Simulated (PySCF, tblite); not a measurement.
# C₂H₁₃BO₂Si₄: geometry, infrared bands and NMR shifts

What infrared bands and NMR shifts should C₂H₁₃BO₂Si₄ (`COB(OC)[SiH]1[SiH2][SiH2][SiH2]1`) show?

Computed with tblite 0.8.0 and PySCF 2.14.0, with density-fitted response routines of our own, on a single molecule in the gas phase. Atoms count from 0, in the outputs and in this text.

### Step 1. The molecule as given

22 atoms, charge 0, multiplicity 1; geometry from: force field or distance geometry start.

Bonds of the start (Å): C0–O1 1.40, O1–B2 1.48, B2–O3 1.48, O3–C4 1.42, B2–Si5 1.93, Si5–Si6 2.23, Si6–Si7 2.24, Si7–Si8 2.23, Si8–Si5 2.24, C0–H9 1.10, C0–H10 1.11, C0–H11 1.12, C4–H12 1.11, C4–H13 1.11, C4–H14 1.12, Si5–H15 1.47, Si6–H16 1.47, Si6–H17 1.46, Si7–H18 1.46, Si7–H19 1.47, Si8–H20 1.46, Si8–H21 1.48.

### Step 2. Geometry optimisation with GFN2-xTB

What the job is given:

```
{"job": {"kind": "relax", "xc": "GFN2-xTB", "basis": "xTB"}, "charge": 0, "multiplicity": 1}
C     -1.492900     1.947000    -0.238400
O     -1.691400     0.818600     0.564300
B     -1.193100    -0.373100    -0.153900
O     -2.104600    -1.080900    -1.082300
C     -2.785400    -2.084700    -0.338800
Si     0.634800    -0.957100     0.044600
Si     1.840200    -0.385600    -1.748400
Si     3.005600     1.061000    -0.493300
Si     1.832100     0.450900     1.306500
H     -0.429300     2.119800    -0.467200
H     -1.861700     2.837900     0.318500
H     -2.105400     1.882900    -1.172900
H     -2.086200    -2.838700     0.082100
H     -3.461200    -2.619100    -1.041800
H     -3.419200    -1.634500     0.462200
H      0.794100    -2.360500     0.461200
H      2.674600    -1.496300    -2.222400
H      1.020200     0.282200    -2.761900
H      4.416500     0.685700    -0.382300
H      2.739600     2.451600    -0.877200
H      2.653900    -0.246400     2.295600
H      1.008400     1.558800     1.834100
```

The run is started by

```sh
> OMP_NUM_THREADS=1 python probes_run.py task.json out
```

This one command runs all jobs of the session in turn.

The log of the run:

```text
step      E/eV     max force
  0    -737.51966    2.431
  1    -737.91474    1.447
  2    -738.08452    0.689
  3    -738.15478    0.661
  4    -738.26129    0.741
  5    -738.34823    0.911
  6    -738.44963    0.694
  7    -738.52617    0.605
  8    -738.61626    0.570
  9    -738.68723    0.664
 10    -738.74177    0.756
 11    -738.80091    0.726
 12    -738.85519    0.606
 13    -738.90629    0.560
 14    -738.98804    0.922
 15    -739.08702    0.970
 16    -739.16614    0.835
 17    -739.24169    0.918
 18    -739.28905    0.588
 19    -739.33130    0.487
 20    -739.41910    0.731
 21    -739.46379    0.608
 22    -739.50240    0.446
 23    -739.53201    0.410
 24    -739.56727    0.346
 25    -739.59659    0.369
 26    -739.61320    0.321
 27    -739.62426    0.286
 28    -739.63074    0.232
 29    -739.63969    0.168
 30    -739.64404    0.176
 31    -739.64924    0.165
 32    -739.65239    0.175
 33    -739.65649    0.174
 34    -739.66257    0.230
 35    -739.67116    0.267
 36    -739.67971    0.252
 37    -739.68721    0.187
 38    -739.69393    0.216
 39    -739.69913    0.229
 40    -739.70289    0.155
 41    -739.70532    0.094
 42    -739.70741    0.137
 43    -739.71010    0.157
 44    -739.71319    0.150
 45    -739.71574    0.100
 46    -739.71734    0.095
 47    -739.71848    0.079
 48    -739.71966    0.097
 49    -739.72098    0.090
 50    -739.72224    0.078
 51    -739.72338    0.082
 52    -739.72480    0.123
 53    -739.72664    0.131
 54    -739.72839    0.096
 55    -739.72967    0.073
 56    -739.73074    0.091
 57    -739.73195    0.098
 58    -739.73352    0.084
 59    -739.73538    0.097
 60    -739.73711    0.084
 61    -739.73861    0.084
 62    -739.74016    0.093
 63    -739.74193    0.087
 64    -739.74381    0.110
 65    -739.74561    0.096
 66    -739.74728    0.093
 67    -739.74886    0.083
 68    -739.75043    0.085
 69    -739.75195    0.098
 70    -739.75329    0.098
 71    -739.75455    0.087
 72    -739.75579    0.076
 73    -739.75685    0.064
 74    -739.75761    0.054
 75    -739.75811    0.054
 76    -739.75850    0.050
 77    -739.75886    0.033
 78    -739.75915    0.032
 79    -739.75936    0.036
 80    -739.75953    0.031
 81    -739.75971    0.028
 82    -739.75986    0.026
 83    -739.75997    0.023
 84    -739.76004    0.020
 85    -739.76014    0.029
 86    -739.76027    0.039
 87    -739.76043    0.037
 88    -739.76058    0.027
 89    -739.76069    0.024
 90    -739.76080    0.023
 91    -739.76093    0.031
 92    -739.76107    0.029
 93    -739.76120    0.027
 94    -739.76131    0.023
 95    -739.76142    0.028
 96    -739.76155    0.028
 97    -739.76170    0.030
 98    -739.76187    0.034
 99    -739.76201    0.032
100    -739.76216    0.032
101    -739.76233    0.032
102    -739.76257    0.037
103    -739.76287    0.042
104    -739.76320    0.042
105    -739.76348    0.041
106    -739.76373    0.038
107    -739.76402    0.044
108    -739.76440    0.050
109    -739.76481    0.049
110    -739.76515    0.040
111    -739.76540    0.028
112    -739.76562    0.036
113    -739.76586    0.045
114    -739.76612    0.045
115    -739.76641    0.058
116    -739.76674    0.063
117    -739.76716    0.058
118    -739.76772    0.071
119    -739.76838    0.067
120    -739.76902    0.053
121    -739.76956    0.052
122    -739.77004    0.055
123    -739.77043    0.076
124    -739.77075    0.066
125    -739.77104    0.036
126    -739.77126    0.029
127    -739.77139    0.035
128    -739.77167    0.036
129    -739.77191    0.037
130    -739.77220    0.038
131    -739.77247    0.041
132    -739.77276    0.040
133    -739.77304    0.034
134    -739.77333    0.038
135    -739.77355    0.032
136    -739.77371    0.030
137    -739.77381    0.025
138    -739.77391    0.022
139    -739.77402    0.026
140    -739.77412    0.023
141    -739.77420    0.019
142    -739.77426    0.015
143    -739.77431    0.015
144    -739.77434    0.011
145    -739.77436    0.011
146    -739.77439    0.016
147    -739.77442    0.019
148    -739.77446    0.019
149    -739.77451    0.020
150    -739.77456    0.016
151    -739.77461    0.012
152    -739.77465    0.014
153    -739.77469    0.012
154    -739.77473    0.011
155    -739.77476    0.010
156    -739.77480    0.013
157    -739.77483    0.014
158    -739.77487    0.011
159    -739.77489    0.010
160    -739.77491    0.016
161    -739.77494    0.018
162    -739.77498    0.018
163    -739.77503    0.015
164    -739.77507    0.013
165    -739.77509    0.014
166    -739.77511    0.014
167    -739.77512    0.010
168    -739.77514    0.008
```

The steps of the relaxation: (not every step is listed)

| step | energy from step 0 (eV) | largest force (eV/Å) |
| --- | --- | --- |
| 0 | 0.0000 | 2.4313 |
| 1 | -0.3951 | 1.4469 |
| 2 | -0.5649 | 0.6889 |
| 3 | -0.6351 | 0.6605 |
| 4 | -0.7416 | 0.7406 |
| 5 | -0.8286 | 0.9113 |
| 6 | -0.9300 | 0.6942 |
| 7 | -1.0065 | 0.6055 |
| 8 | -1.0966 | 0.5703 |
| 23 | -2.0123 | 0.4105 |
| 38 | -2.1743 | 0.2157 |
| 53 | -2.2070 | 0.1311 |
| 68 | -2.2308 | 0.0850 |
| 83 | -2.2403 | 0.0233 |
| 98 | -2.2422 | 0.0337 |
| 113 | -2.2462 | 0.0450 |
| 128 | -2.2520 | 0.0362 |
| 143 | -2.2546 | 0.0147 |
| 158 | -2.2552 | 0.0112 |
| 163 | -2.2554 | 0.0153 |
| 164 | -2.2554 | 0.0132 |
| 165 | -2.2554 | 0.0136 |
| 166 | -2.2554 | 0.0145 |
| 167 | -2.2555 | 0.0104 |
| 168 | -2.2555 | 0.0083 |

Distances of close pairs at the start and the end, largest changes first:

| bond | before (Å) | after (Å) | change (Å) |
| --- | --- | --- | --- |
| Si5–Si6 | 2.235 | 2.370 | +0.135 |
| Si5–Si8 | 2.238 | 2.366 | +0.128 |
| B2–O3 | 1.481 | 1.357 | -0.125 |
| O1–B2 | 1.478 | 1.359 | -0.119 |
| Si7–Si8 | 2.234 | 2.350 | +0.117 |
| Si6–Si7 | 2.242 | 2.351 | +0.109 |
| C0–H11 | 1.119 | 1.091 | -0.028 |
| B2–Si5 | 1.929 | 1.954 | +0.025 |

The final coordinates are the input of the step that follows.

### Step 3. Vibrational analysis with GFN2-xTB

What the job is given:

```
{"job": {"kind": "ir", "xc": "GFN2-xTB", "basis": "xTB"}, "charge": 0, "multiplicity": 1}
C     -2.174842     2.108104    -0.500797
O     -1.078231     1.234312    -0.344860
B     -1.194534    -0.113052    -0.213107
O     -2.442323    -0.644265    -0.246449
C     -2.749659    -2.007014    -0.158448
Si     0.581791    -0.904806    -0.020769
Si     2.090314    -0.478467    -1.798489
Si     3.452402     0.792910    -0.365049
Si     2.015112     0.297484     1.427216
H     -1.821535     2.995683    -1.027271
H     -2.559375     2.396005     0.480876
H     -2.975617     1.630026    -1.067022
H     -1.859223    -2.614955     0.023697
H     -3.216303    -2.327544    -1.094001
H     -3.459562    -2.153123     0.659550
H      0.591949    -2.355210     0.310255
H      2.735624    -1.646815    -2.416323
H      1.546199     0.222437    -2.972766
H      4.854903     0.369372    -0.236496
H      3.598413     2.215385    -0.710483
H      2.633737    -0.445757     2.535572
H      1.420351     1.448674     2.123332
```

The log of the run:

```text
mode    cm-1     km/mol
  1     -19.0      0.17
  2      12.4      0.12
  3      28.7      0.06
  4      53.4      0.07
  5      67.4      0.07
  6      80.3      0.08
  7     142.5      1.53
  8     156.8      5.18
  9     175.3      4.61
 10     184.6      0.79
 11     248.9      0.84
 12     283.5     39.20
 13     297.2      0.27
 14     319.3      0.31
 15     364.2      0.92
 16     368.2      1.88
 17     383.2      4.86
 18     390.1      4.54
 19     408.0      0.78
 20     414.9     25.15
 21     429.7     10.56
 22     469.0     14.97
 23     469.9     14.79
 24     483.4      6.81
 25     484.3      5.52
 26     571.3    214.08
 27     601.6    137.67
 28     609.1    203.15
 29     612.9    589.25
 30     648.1     32.28
 31     831.8    116.73
 32     837.8    489.23
 33     857.3    105.97
 34     986.6      7.74
 35    1032.6     83.00
 36    1124.7     11.52
 37    1135.7     31.76
 38    1140.7      1.34
 39    1149.0     21.78
 40    1201.1    205.04
 41    1248.5    442.77
 42    1400.1      3.18
 43    1419.0     21.24
 44    1467.8      2.85
 45    1471.7      0.49
 46    1478.9      4.76
 47    1480.5      4.10
 48    2002.3    303.05
 49    2137.6     52.22
 50    2145.1     14.36
 51    2158.6    158.52
 52    2163.5    343.08
 53    2168.2   1167.96
 54    2173.1    105.76
 55    2949.2     32.45
 56    2952.8     15.90
 57    2954.7     41.35
 58    2968.4     44.12
 59    2980.3     30.39
 60    2987.8     24.67
```

Which atoms move in the most intense modes:

| cm⁻¹ | km/mol | atoms |
| --- | --- | --- |
| 571 | 214.1 | H15 63 % |
| 613 | 589.2 | H21 17 %, H20 16 %, H15 13 %, H17 11 % |
| 838 | 489.2 | H17 25 %, H16 25 %, H21 22 %, H20 22 % |
| 1201 | 205.0 | O1 40 %, B2 39 % |
| 1248 | 442.8 | B2 40 %, O3 39 %, C4 12 % |
| 2002 | 303.1 | H15 96 % |
| 2164 | 343.1 | H20 44 %, H21 21 %, H16 12 %, H17 11 % |
| 2168 | 1168.0 | H16 29 %, H18 26 %, H21 16 %, H19 15 % |

### Step 4. NMR shieldings: PBE0/pcSseg-1

Same as in step 3 but for these lines:

```diff
@@ -1,2 +1,2 @@
-{"job": {"kind": "ir", "xc": "GFN2-xTB", "basis": "xTB"}, "charge": 0, "multiplicity": 1}
+{"job": {"kind": "nmr", "xc": "PBE0", "basis": "pcSseg-1"}, "charge": 0, "multiplicity": 1}
 C     -2.174842     2.108104    -0.500797
```

Method: GIAO PBE0/pcSseg-1 NMR shielding, non-relativistic, gas phase.

The log of the run:

```text
coarse grid: 19992 points
cycle   1  E = -1416.3534853228  dE =  7.517e-01  |g| = 7.366e-01  |ddm| = 4.204e+00
cycle   2  E = -1416.2256339995  dE =  1.279e-01  |g| = 1.116e+00  |ddm| = 1.589e+00
cycle   3  E = -1416.4523816956  dE = -2.267e-01  |g| = 6.587e-02  |ddm| = 1.077e+00
cycle   4  E = -1416.4531016103  dE = -7.199e-04  |g| = 2.235e-02  |ddm| = 6.582e-02
cycle   5  E = -1416.4532020005  dE = -1.004e-04  |g| = 1.169e-02  |ddm| = 3.992e-02
cycle   6  E = -1416.4532289099  dE = -2.691e-05  |g| = 3.272e-03  |ddm| = 1.311e-02
cycle   7  E = -1416.4532311132  dE = -2.203e-06  |g| = 3.999e-04  |ddm| = 3.515e-03
final grid: 173584 points
cycle   8  E = -1416.5216610465  dE = -3.152e-05  |g| = 1.198e-02  |ddm| = 3.185e-02
cycle   9  E = -1416.5216377717  dE =  2.327e-05  |g| = 1.678e-02  |ddm| = 1.632e-02
cycle  10  E = -1416.5216863846  dE = -4.861e-05  |g| = 1.338e-03  |ddm| = 1.027e-02
cycle  11  E = -1416.5216867751  dE = -3.905e-07  |g| = 1.860e-04  |ddm| = 1.511e-03
cycle  12  E = -1416.5216867822  dE = -7.103e-09  |g| = 6.234e-05  |ddm| = 2.159e-04
cycle  13  E = -1416.5216867828  dE = -5.630e-10  |g| = 3.327e-05  |ddm| = 7.267e-05
cycle  14  E = -1416.5216867830  dE = -1.965e-10  |g| = 6.555e-06  |ddm| = 3.045e-05
converged SCF energy = -1416.5216867830

GIAO shielding tensors (ppm)
atom      isotropic    diamagn.    paramagn.     s11        s22        s33       span
  0 C      133.719     241.871    -108.153    102.715    115.681    182.761     80.046
  1 O      197.091     402.409    -205.318     63.347    205.187    322.739    259.392
  2 B       68.054     202.063    -134.009     54.259     67.605     82.299     28.040
  3 O      192.986     397.392    -204.406    -18.271    260.081    337.149    355.419
  4 C      129.365     243.843    -114.479    102.634    103.098    182.361     79.727
  5 Si     465.470     884.083    -418.613    409.885    470.357    516.167    106.282
  6 Si     443.080     881.558    -438.478    409.260    413.415    506.565     97.305
  7 Si     435.282     881.569    -446.287    372.235    419.962    513.649    141.414
  8 Si     442.325     881.468    -439.143    408.135    414.232    504.609     96.474
  9 H       27.955      28.559      -0.604     23.453     26.374     34.038     10.586
 10 H       28.000      28.627      -0.627     23.925     25.474     34.603     10.678
 11 H       27.303      28.771      -1.468     22.655     26.413     32.841     10.186
 12 H       27.575      30.266      -2.691     22.823     28.546     31.357      8.535
 13 H       27.731      27.833      -0.101     23.875     25.259     34.060     10.185
 14 H       27.672      27.866      -0.194     23.691     25.296     34.030     10.339
 15 H       27.601      31.550      -3.949     23.930     26.207     32.665      8.735
 16 H       27.532      30.007      -2.475     24.240     25.153     33.201      8.961
 17 H       27.684      30.138      -2.454     24.385     25.819     32.847      8.463
 18 H       27.406      29.779      -2.373     24.006     24.924     33.288      9.282
 19 H       27.316      29.996      -2.680     24.483     24.773     32.691      8.207
 20 H       27.542      30.041      -2.499     24.301     25.082     33.243      8.942
 21 H       27.647      30.235      -2.588     24.251     25.932     32.759      8.509
```

Wall time 79 s (1 thread of Arm Neoverse V2, shared host); peak memory 1.1 GiB.

The references, computed at this level on geometries of the same kind, shield at (ppm): ¹H TMS 31.72, ¹³C TMS 186.9, ²⁹Si TMS 349.2, ¹⁷O H2O 336.1, ¹¹B BF3·OEt2 100.1. Their shielding less the atom's gives the shift. The references are single molecules in the gas phase, so shifts against H2O, NH3, PH3, H3PO4 or CFCl3 are not on the usual liquid scales and can be off by tens of ppm. Atoms listed in one row are averaged.

| atoms | environment | σ (ppm) | δ (ppm) | δ scaled to CDCl3 |
| --- | --- | --- | --- | --- |
| C0, C4 | methyl carbon bonded to O | 131.5 | 55.4 | 52.1 |
| H19 | hydrogen on a silicon bonded to 2 Si, in a 4-membered ring | 27.32 | 4.40 | – |
| H18 | hydrogen on a silicon bonded to 2 Si, in a 4-membered ring | 27.41 | 4.31 | – |
| H16, H20 | hydrogen on a silicon bonded to 2 Si, in a 4-membered ring | 27.54 | 4.18 | – |
| H15 | hydrogen on a silicon bonded to B, 2 Si, in a 4-membered ring | 27.60 | 4.12 | – |
| H17, H21 | hydrogen on a silicon bonded to 2 Si, in a 4-membered ring | 27.67 | 4.05 | – |
| H9, H10, H11, H12, H13, H14 | hydrogen on a methyl carbon bonded to O | 27.71 | 4.01 | 3.89 |
| O1, O3 | oxygen bonded to C, B | 195.0 | 141.0 | – |
| B2 | boron bonded to 2 O, Si | 68.1 | 32.0 | – |
| Si7 | silicon bonded to 2 Si, 2 H, in a 4-membered ring | 435.3 | -86.1 | – |
| Si6, Si8 | silicon bonded to 2 Si, 2 H, in a 4-membered ring | 442.7 | -93.5 | – |
| Si5 | silicon bonded to B, 2 Si, H, in a 4-membered ring | 465.5 | -116.3 | – |

The scaled column applies a straight-line fit of computed shieldings to shifts measured in CDCl3 (root-mean-square error 0.16 ppm for H, 1.9 ppm for C).

The run also stored atomic charges by several schemes (e):

| atoms | Mulliken | IAO | Hirshfeld | ESP fit |
| --- | --- | --- | --- | --- |
| C0, C4 | -0.02 | -0.20 | -0.03 | -0.23 |
| O1, O3 | -0.51 | -0.39 | -0.17 | -0.33 |
| B2 | 0.50 | 0.25 | 0.15 | 0.60 |
| Si5 | -0.30 | 0.12 | 0.09 | -0.14 |
| Si6, Si8 | 0.13 | 0.17 | 0.14 | 0.12 |
| Si7 | 0.03 | 0.15 | 0.14 | 0.12 |

Mayer bond orders: C0–O1 0.88, O1–B2 1.17, B2–O3 1.15, O3–C4 0.89, B2–Si5 0.85, Si5–Si6 0.87, Si6–Si7 0.87, Si7–Si8 0.87, Si8–Si5 0.88.

Ring of atoms Si5, Si6, Si7, Si8: NICS(0) 3.9, NICS(1) 0.1, NICS(1)zz 8.9 ppm (means of both faces).

Orbitals, density, ELF and potential are computed afterwards from the orbital file.

Frontier orbitals at PBE0/pcSseg-1, with the share of their density that lies nearest to each atom:

| orbital | energy (eV) | lies on |
| --- | --- | --- |
| HOMO | -7.41 | Si5, Si6 about 22 % each; Si7, Si8 about 16 % each |
| LUMO | -1.13 | Si6, Si7, Si8 about 13 % each; Si5 10 %; 5 H atoms about 7 % each |

ELF in a plane through or near 9 of the atoms.

Values, 10 rows by 14 columns:
```
0.00 0.00 0.00 0.00 0.00 0.00 0.00 0.00 0.00 0.00 0.00 0.00 0.00 0.00
0.00 0.00 0.00 0.00 0.00 0.00 0.00 0.00 0.02 0.00 0.00 0.00 0.00 0.00
0.00 0.00 0.00 0.07 0.01 0.00 0.00 0.03 0.65 0.38 0.01 0.00 0.00 0.00
0.00 0.00 0.14 0.99 0.61 0.01 0.02 0.60 0.56 0.69 0.21 0.00 0.00 0.00
0.00 0.02 0.23 0.34 0.20 0.12 0.02 0.49 0.82 0.14 0.10 0.00 0.00 0.00
0.00 0.53 1.00 0.74 0.29 0.12 0.17 0.89 0.15 0.75 0.37 0.00 0.00 0.00
0.00 0.01 0.69 0.16 0.05 0.20 0.18 0.39 0.03 0.49 0.66 0.08 0.00 0.00
0.00 0.00 0.00 0.00 0.00 0.02 0.92 0.97 0.35 0.94 0.12 0.01 0.00 0.00
0.00 0.00 0.00 0.00 0.00 0.00 0.09 0.12 0.00 0.01 0.00 0.00 0.00 0.00
0.00 0.00 0.00 0.00 0.00 0.00 0.00 0.00 0.00 0.00 0.00 0.00 0.00 0.00
```
The map spans 14.9 Å across and 11.6 Å up, centred on the molecule. Atoms in the plane (x, y in Å): C0 (1.9, 2.4), O1 (0.9, 1.4), B2 (1.2, 0.1), O3 (2.5, -0.3), C4 (3.0, -1.6), Si5 (-0.5, -1.0), Si7 (-3.5, 0.3), H12 (2.2, -2.3), H18 (-4.9, -0.3).

On the surface of density 0.002 e/bohr³ the electrostatic potential runs from -0.88 V near O1 to 0.92 V near H13.

### Step 5. Results

| quantity | value |
| --- | --- |
| strongest single infrared mode (GFN2-xTB) | 2168 cm⁻¹, 1168 km/mol |
| zero-point energy (GFN2-xTB) | 89.7 kcal/mol |
| ¹³C shifts against TMS (PBE0/pcSseg-1, means over atoms taken as alike) | 55.4 ppm |
| ¹H shifts against TMS (PBE0/pcSseg-1, means over atoms taken as alike) | 4.40, 4.31, 4.18, 4.12, 4.05, 4.01 ppm |
| ¹⁷O shifts against H2O (PBE0/pcSseg-1, means over atoms taken as alike) | 141.0 ppm |
| ¹¹B shifts against BF3·OEt2 (PBE0/pcSseg-1) | 32.0 ppm |
| ²⁹Si shifts against TMS (PBE0/pcSseg-1, means over atoms taken as alike) | -86.1, -93.5, -116.3 ppm |
| surface potential, least and greatest | -0.88 V and 0.92 V |

What this shows: The optimisation took 168 steps and gained 2.255 eV; among the close pairs (by a distance rule), Si5–Si6 changed most, from 2.235 to 2.370 Å. The lowest mode is slightly imaginary (19i cm⁻¹), a soft motion within the noise of the Hessian, so the minimum is not strictly shown. The strongest single mode, at 2168 cm⁻¹, is carried by H16, H18, H21, H19. GFN2-xTB is a fitted tight-binding method: band positions and strengths are rough. Its intensities can rank the bands wrongly. At PBE0/pcSseg-1: By nearest atom (PBE0/pcSseg-1), the HOMO sits on Si5, Si6 about 22 % each; Si7, Si8 about 16 % each and the LUMO on Si6, Si7, Si8 about 13 % each; Si5 10 %.
